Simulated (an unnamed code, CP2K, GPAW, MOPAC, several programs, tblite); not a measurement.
**SnF2 (rutile) from semi-empirical methods to plane-wave DFT**

SnF2 (rutile), relaxed with r2SCAN in the unnamed code, was computed with several methods. It is tetragonal, P4_2/mnm (No. 136); conventional cell a = 5.425 Å, c = 3.875 Å, 19.00 Å³ an atom. Sn is surrounded by 6 F at 2.37–2.43 Å; F is surrounded by 3 Sn at 2.37–2.43 Å. Note: simulated data, non-magnetic, for a generated structure that need not be the stable one.

```cif
data_structure
_symmetry_space_group_name_H-M 'P4_2/mnm'
_symmetry_Int_Tables_number 136
_cell_length_a 5.4247
_cell_length_b 5.4247
_cell_length_c 3.8746
_cell_angle_alpha 90.000
_cell_angle_beta 90.000
_cell_angle_gamma 90.000
_cell_volume 114.02
loop_
_atom_site_label
_atom_site_type_symbol
_atom_site_symmetry_multiplicity
_atom_site_Wyckoff_symbol
_atom_site_fract_x
_atom_site_fract_y
_atom_site_fract_z
_atom_site_occupancy
Sn1 Sn 2 a 0.00000 0.00000 0.00000 1
F1 F 4 f 0.30866 0.30866 0.00000 1
```

Gaps and times are for a single point on this cell; volume and bulk modulus come from each method's own relaxation or energy curve at fixed shape, which is too stiff where a cell has free coordinates or axes. Times are rough, from shared hosts (Arm Neoverse V1), and each method has its own mesh and cell size. A double dagger marks a value from a curve with shape and coordinates held. PM6 (MOPAC), PM7 (MOPAC), GFN1-xTB (tblite), GFN2-xTB (tblite) treat a cluster of cells at its zone centre, which samples few k points: where these miss a band edge, the gap comes out too large for that reason alone. Gaps from k meshes are read at a limited set of points (mesh, symmetry points, PBE's band edges), so each method's own least gap may be somewhat smaller. xTB and the PM methods were fitted mostly to molecules, and can miss a solid's gap by electronvolts. Minimal bases can be far off for gaps. GLLB-SC's gap includes the derivative discontinuity. d marks a direct gap, i an indirect one (no mark: not told apart), a dash a value that wasn't computed or didn't pass its checks.

| method | kind | gap (eV) | own volume (Å³/atom) | bulk modulus (GPa) | atoms computed | processor time |
| --- | --- | --- | --- | --- | --- | --- |
| light PBE (260 eV, its own mesh) | light plane-wave | 2.58 i | – | – | 6 | 2 s |
| GFN1-xTB (tblite) | tight binding | 5.14 | – | – | 72 | – |
| PM6 (MOPAC) | semi-empirical | 6.07 | – | – | 72 | – |
| PM7 (MOPAC) | semi-empirical | 4.41 | – | – | 72 | – |
| GFN2-xTB (tblite) | tight binding | 6.28 | – | – | 72 | – |
| PBE | semilocal | 2.59 i | 19.87 | – | 6 | 11 s |
| PBE/SZV (CP2K) | small basis | 1.85 i | 20.41‡ | – | 6 | – |
| r2SCAN | semilocal | 2.76 i | 19.00 | – | 6 | 26 s |
| PBE/DZVP (CP2K) | small basis | 2.59 i | 20.03‡ | – | 6 | – |
| GLLB-SC (GPAW) | model potential | 4.35 | – | – | 6 | – |

Against r2SCAN (2.76 eV) the nearest gap at the points sampled is that of PBE (-0.16 eV) and the farthest that of GFN2-xTB (tblite) (+3.52 eV). r2SCAN is only a yardstick of convenience: semilocal gaps usually lie below measured ones, which GLLB-SC and hybrids aim to mend.

Volumes against r2SCAN's: PBE +4.5 %.

The runs are scalar-relativistic, without spin-orbit coupling.
